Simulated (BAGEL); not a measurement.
# GaSiH5O (SMILES [SiH3][O][GaH2]) at B3LYP/6-31G(d) (density fitting with AutoAux, spherical functions, property bond stretch)

What is the energy change on altering one bond length of GaSiH5O at B3LYP/6-31G* (density fitting with AutoAux, spherical functions, property bond stretch)? 

Program for the calculation: BAGEL 1.2.2.

## (1) The structure to begin with

GaSiH5O has 8 atoms, charge 0, and is taken as a singlet. As SMILES, `[SiH3][O][GaH2]`. Geometry: a GFN2-xTB relaxation, a rough one for these elements and not checked as a minimum. This is one conformer, not always the lowest.

Bond lengths: Si1–O2 1.641 Å, O2–Ga3 1.728 Å, Si1–H4 1.464 Å, Si1–H5 1.465 Å, Si1–H6 1.465 Å, Ga3–H7 1.548 Å, Ga3–H8 1.547 Å. Angles: Si1–O2–Ga3 179.7°, O2–Si1–H4 106.9°, O2–Si1–H5 106.6°, O2–Si1–H6 106.4°, O2–Ga3–H7 117.0°, O2–Ga3–H8 117.2°, H4–Si1–H5 112.0°, H4–Si1–H6 112.1°, H5–Si1–H6 112.3°, H7–Ga3–H8 125.8°.

## (2) The energy at B3LYP/6-31G(d) (density fitting with AutoAux, spherical functions, property bond stretch)

The input, job.json:

```json
{ "bagel" : [

{
  "title" : "molecule",
  "basis" : "6-31gs.json",
  "df_basis" : "6-31gs-autoaux.json",
  "angstrom" : true,
  "geometry" : [
    { "atom" : "Si", "xyz" : [   -0.832010,    1.124310,   -0.506030 ] },
    { "atom" : "O", "xyz" : [    0.087620,   -0.117080,    0.047940 ] },
    { "atom" : "Ga", "xyz" : [    1.051840,   -1.423360,    0.638960 ] },
    { "atom" : "H", "xyz" : [   -2.071700,    0.538850,   -1.020740 ] },
    { "atom" : "H", "xyz" : [   -0.056520,    1.782820,   -1.559570 ] },
    { "atom" : "H", "xyz" : [   -1.072240,    2.005450,    0.639700 ] },
    { "atom" : "H", "xyz" : [    2.559840,   -1.145430,    0.847470 ] },
    { "atom" : "H", "xyz" : [    0.333180,   -2.765560,    0.912270 ] }
  ]
},
{ "title" : "ks", "xc_func" : "b3lyp" },
{ "title" : "print", "file" : "orbitals.molden", "orbitals" : true }

]}
```

The basis set 6-31G* is read from a file made from the Basis Set Exchange's data (not shown).

Command:

```console
$ BAGEL_NUM_THREADS=1 BAGEL job.json > job.out
```

What it wrote:

```text
* using 1 threads per process

  ===============================================================
  ===============================================================

  *** Geometry ***

  { "atom" : "Si", "xyz" : [     -1.572271,      2.124638,     -0.956258 ] },
  { "atom" : "O", "xyz" : [      0.165578,     -0.221249,      0.090593 ] },
  { "atom" : "Ga", "xyz" : [      1.987690,     -2.689761,      1.207459 ] },
  { "atom" : "H", "xyz" : [     -3.914946,      1.018279,     -1.928919 ] },
  { "atom" : "H", "xyz" : [     -0.106807,      3.369042,     -2.947160 ] },
  { "atom" : "H", "xyz" : [     -2.026240,      3.789751,      1.208858 ] },
  { "atom" : "H", "xyz" : [      4.837397,     -2.164549,      1.601486 ] },
  { "atom" : "H", "xyz" : [      0.629619,     -5.226151,      1.723940 ] },

  Number of auxiliary basis functions:      642

  Since a DF basis is specified, we compute 2- and 3-index integrals:
    o Being stored without compression. Storage requirement is 0.028 GB

  Number of basis functions:       74
  Number of electrons      :       58

    * METHOD: MOLECULE                             0.36

  *** Kohn-Sham DFT ***

    * Removing 12407 points whose weight is below 1.00e-10
    * Grid points: 106841

  === Nuclear Repulsion ===
   241.8582313581

       - DIIS with orbital gradients will be used.

  === KS iteration (b3lyp / 6-31gs.json) ===
      0      -2220.64935666          0.11721304           0.48
      1      -1957.05858558          0.20534834           0.43
      2      -2082.19558979          0.11848997           0.44
      3      -2173.86541396          0.17405447           0.44
      4      -2279.06891676          0.11323735           0.43
      5      -2199.84438347          0.17913867           0.44
      6      -2195.80289943          0.19273656           0.43
      7      -2169.97076880          0.27052290           0.46
      8      -2171.72496356          0.15973051           0.43
      9      -2291.44070248          0.04029667           0.43
     10      -2292.22656565          0.02041797           0.43
     11      -2292.32379313          0.00892023           0.45
     12      -2292.37722289          0.00163130           0.45
     13      -2292.37811823          0.00100196           0.43
     14      -2292.37835420          0.00008673           0.43
     15      -2292.37835985          0.00001780           0.44
     16      -2292.37835997          0.00000595           0.44
     17      -2292.37835997          0.00000637           0.44
     18      -2292.37835998          0.00000063           0.50
     19      -2292.37835998          0.00000017           0.43
     20      -2292.37835998          0.00000003           0.43
     21      -2292.37835998          0.00000002           0.43
     22      -2292.37835998          0.00000000           0.44
    * SCF iteration converged.

    * Permanent dipole moment:
           (   -0.057595,     0.076941,    -0.041333) a.u.

    * METHOD: KS                                  10.69

    * METHOD: PRINT                                0.01

  ===============================================================
```

It took 11 s on 1 thread of Intel Xeon Platinum 8488C (Sapphire Rapids), shared host; peak memory 0.43 GiB.

## (3) The distorted shape: a single-point energy at B3LYP/6-31G(d) (density fitting with AutoAux, spherical functions, property bond stretch)

The input, input.json:

```json
{ "bagel" : [

{
  "title" : "molecule",
  "basis" : "6-31gs.json",
  "df_basis" : "6-31gs-autoaux.json",
  "angstrom" : true,
  "geometry" : [
    { "atom" : "Si", "xyz" : [      -0.400824,       1.929611,      -0.670012 ] },
    { "atom" : "O", "xyz" : [       0.518806,       0.688221,      -0.116042 ] },
    { "atom" : "Ga", "xyz" : [       1.483026,      -0.618059,       0.474978 ] },
    { "atom" : "H", "xyz" : [      -1.640514,       1.344151,      -1.184722 ] },
    { "atom" : "H", "xyz" : [       0.374666,       2.588121,      -1.723552 ] },
    { "atom" : "H", "xyz" : [      -0.641054,       2.810751,       0.475718 ] },
    { "atom" : "H", "xyz" : [       2.991026,      -0.340129,       0.683488 ] },
    { "atom" : "H", "xyz" : [       0.333180,      -2.765560,       0.912270 ] }
  ]
},

{ "title" : "ks", "xc_func" : "b3lyp" },

{ "title" : "print", "file" : "orbitals.molden", "orbitals" : true }

]}
```

The basis set 6-31G* is read from a file made from the Basis Set Exchange's data (not shown).

Command:

```console
$ BAGEL_NUM_THREADS=1 BAGEL input.json > input.out
```

What it wrote:

```text
* using 1 threads per process

  ===============================================================
  ===============================================================

  *** Geometry ***

  { "atom" : "Si", "xyz" : [     -0.757448,      3.646436,     -1.266139 ] },
  { "atom" : "O", "xyz" : [      0.980401,      1.300549,     -0.219288 ] },
  { "atom" : "Ga", "xyz" : [      2.802513,     -1.167962,      0.897578 ] },
  { "atom" : "H", "xyz" : [     -3.100122,      2.540077,     -2.238800 ] },
  { "atom" : "H", "xyz" : [      0.708016,      4.890840,     -3.257041 ] },
  { "atom" : "H", "xyz" : [     -1.211416,      5.311550,      0.898977 ] },
  { "atom" : "H", "xyz" : [      5.652220,     -0.642751,      1.291605 ] },
  { "atom" : "H", "xyz" : [      0.629619,     -5.226151,      1.723940 ] },

  Number of auxiliary basis functions:      642

  Since a DF basis is specified, we compute 2- and 3-index integrals:
    o Being stored without compression. Storage requirement is 0.028 GB

  Number of basis functions:       74
  Number of electrons      :       58

    * METHOD: MOLECULE                             0.37

  *** Kohn-Sham DFT ***

    * Removing 11898 points whose weight is below 1.00e-10
    * Grid points: 107350

  === Nuclear Repulsion ===
   237.2143104383

       - DIIS with orbital gradients will be used.

  === KS iteration (b3lyp / 6-31gs.json) ===
      0      -2219.89627551          0.11662074           0.46
      1      -1959.42991140          0.20395536           0.44
      2      -2085.01694160          0.14839837           0.44
      3      -2273.75232052          0.12745682           0.50
      4      -2208.69632915          0.19991758           0.45
      5      -2286.78787357          0.07872117           0.46
      6      -2219.46276267          0.17411750           0.44
      7      -2209.33548001          0.19854346           0.44
      8      -2267.09014779          0.11000352           0.44
      9      -2288.66504491          0.06987765           0.46
     10      -2292.23857113          0.01166572           0.45
     11      -2292.27379233          0.00773845           0.45
     12      -2292.29742308          0.00385375           0.44
     13      -2292.29924169          0.00285606           0.45
     14      -2292.30478609          0.00035104           0.45
     15      -2292.30486989          0.00011103           0.45
     16      -2292.30487579          0.00001675           0.45
     17      -2292.30487589          0.00000673           0.45
     18      -2292.30487592          0.00000187           0.45
     19      -2292.30487592          0.00000189           0.45
     20      -2292.30487592          0.00000032           0.45
     21      -2292.30487592          0.00000012           0.44
     22      -2292.30487592          0.00000003           0.45
     23      -2292.30487592          0.00000001           0.44
    * SCF iteration converged.

    * Permanent dipole moment:
           (   -0.368244,    -0.589144,     0.104710) a.u.

    * METHOD: KS                                  11.26

    * METHOD: PRINT                                0.01

  ===============================================================
```

Wall time 12 s (1 thread of Intel Xeon Platinum 8488C (Sapphire Rapids), shared host); peak memory 0.44 GiB.

## (4) What came out

At B3LYP/6-31G* (density fitting with AutoAux, spherical functions, property bond stretch):

| quantity | value |
| --- | --- |
| run 1, B3LYP/6-31G*: total energy | -2292.37836 Eh |
| run 1, B3LYP/6-31G*: dipole moment | 0.27 D |
| run 1, B3LYP/6-31G*: HOMO energy | -7.55 eV |
| run 1, B3LYP/6-31G*: LUMO energy | -1.43 eV |
| run 1, B3LYP/6-31G*: HOMO–LUMO gap | 6.12 eV |
| distorted shape: total energy | -2292.30488 Eh |
| distorted shape: dipole moment | 1.79 D |
| distorted shape: HOMO energy | -6.80 eV |
| distorted shape: LUMO energy | -2.11 eV |
| distorted shape: HOMO–LUMO gap | 4.69 eV |
| energy change with the Ga3–H8 bond stretched from 1.547 to 2.475 Å | 2.000 eV |

With the Ga3–H8 bond stretched from 1.547 to 2.475 Å the energy rises by 2.00 eV (46 kcal/mol). The first shape isn't relaxed at this level, so the change isn't measured from a minimum.
